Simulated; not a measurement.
CH7B2NO, SMILES CBNBO: vertical energies of changing the electron count, run with an electronic-structure code through its Python package.

The script, `run_ip.py`:
```python
import dft as az
from ase import Atoms

BASIS = 'def2-SVPD'
XC = 'R2SCAN0'


def single_point(molecule, charge=0, unpaired=0):
    calc = molecule.calculation().basis(gaussian=BASIS).functional(XC)
    if charge:
        calc = calc.charge(charge)
    if unpaired:
        calc = calc.spin('collinear', total=unpaired)
    return calc.run(threads=1, pin='off').report['free_energy_ev']

atoms = Atoms(['C', 'B', 'N', 'B', 'O', 'H', 'H', 'H', 'H', 'H', 'H', 'H'], positions=[
    [-1.1583, -0.6485, 1.3746],
    [0.1303, 0.1383, 0.9452],
    [0.9944, -0.4291, -0.1641],
    [0.5138, -0.0323, -1.507],
    [0.3604, 1.3539, -1.9223],
    [-1.702, -0.0311, 2.1837],
    [-0.941, -1.6289, 1.7104],
    [-1.8532, -0.6388, 0.485],
    [0.4539, 1.1493, 1.5512],
    [1.9569, 0.0467, -0.0574],
    [0.0796, -0.8868, -2.2308],
    [1.2424, 1.5522, -2.3345],
])
mol = az.Crystal.molecule_from_ase(atoms)

parent = single_point(mol, 0, 0)
cation = single_point(mol, 1, 1)
print(f'E(N)   = {parent:.5f} eV')
print(f'E(N-1) = {cation:.5f} eV  (1 unpaired)')
print(f'vertical ionisation energy {cation - parent:.3f} eV')
anion = single_point(mol, -1, 1)
print(f'E(N+1) = {anion:.5f} eV  (1 unpaired)')
print(f'vertical electron affinity {parent - anion:.3f} eV' + ('' if anion < parent else ' (unbound in this basis)'))
print(f'fundamental gap IP - EA = {cation + anion - 2 * parent:.3f} eV')
```

What does it cost to change the electron count at this fixed geometry?

At this unrelaxed geometry removing an electron costs 9.60 eV and an added one is unbound in this basis (by 0.59 eV).

What the script printed:

Output of `python run_ip.py`:
```text
E(N)   = -6033.69619 eV
E(N-1) = -6024.09558 eV  (1 unpaired)
vertical ionisation energy 9.601 eV
E(N+1) = -6033.11110 eV  (1 unpaired)
vertical electron affinity -0.585 eV (unbound in this basis)
fundamental gap IP - EA = 10.186 eV
```

Notes:
- Total energies depend on the basis set; only differences at equal settings carry meaning.
- The geometry is a force-field or estimated start, not a minimum of this method, and the basis set is short of its limit. All parts are taken at fixed geometry, without zero-point energy. At an unrelaxed start these energies can be a whole eV from those at the minimum, and a small affinity can change sign.
- A negative electron affinity means that the anion is unbound here; its size hangs on the basis and tends to about zero as the basis grows, and so does its part in any gap built on it.
- Hardware and time: 56 s on 1 thread of Arm Neoverse V2, on a shared host, peak memory 0.54 GiB.
